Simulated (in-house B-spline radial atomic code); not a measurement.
# At²⁺: ionisation energy by several methods

The task here is to estimate one member of a computed series from the others.

Program: in-house B-spline radial atomic code version 1. Level of theory: non-relativistic, several functionals, spin-polarised, exact exchange averaged over the configuration; spherical all-electron atom at the radial basis limit. These are calculated values, not measurements, unless marked.

### The system

| Quantity | Value |
| --- | --- |
| element | astatine (Z = 85) |
| charge | +2 |
| electrons | 83 |
| configuration | [Xe] 4f14 5d10 6s2 6p3 |
| nucleus | point |

The outer shells:

[Xe] 4f14 5d10 6s2 6p3
```
[Xe] core
4f [↑↓][↑↓][↑↓][↑↓][↑↓][↑↓][↑↓]
5d [↑↓][↑↓][↑↓][↑↓][↑↓]
6s [↑↓]
6p [↑ ][↑ ][↑ ]
```

Where spins are not typed, each open shell is filled with up spins first.

Set-up of the first run:

Settings of the run:

```ini
Z = 85
electrons = 83.0
configuration = [Xe] 4f14 5d10 6s2 6p3
hamiltonian = nr
method = wb97x
spin_polarised = True
exact_exchange = averaged over the configuration
```

On the command line:

```
python run_scf.py task.json out
```

One command runs all members of the session, one after another, from task.json.

Steps of the session up to this table: ωB97X, a range-separated hybrid; B97-1, a global hybrid; TPSSh, a global hybrid; M06-2X, a global hybrid; r2SCAN0, a global hybrid.

One of the session's tables, all rows but one given; the rest of the session is left out.

| method | ΔSCF (eV) |
| --- | --- |
| B97-1 | 28.078 |
| TPSSh | ? |
| M06-2X | 28.441 |
| r2SCAN0 | 28.546 |
| ωB97X | 27.929 |

**Question.** Estimate the row for TPSSh.

**Answer.** ΔSCF (eV): 28.249. In the column «ΔSCF (eV)» it lies between B97-1 (28.078) and M06-2X (28.441).

Limits of these values: These runs leave out relativity, which matters at this nuclear charge.

Run times: 5 timed runs behind this took 1 to 6.4 s of wall time each (median 1.2 s), on one thread (processor not recorded).
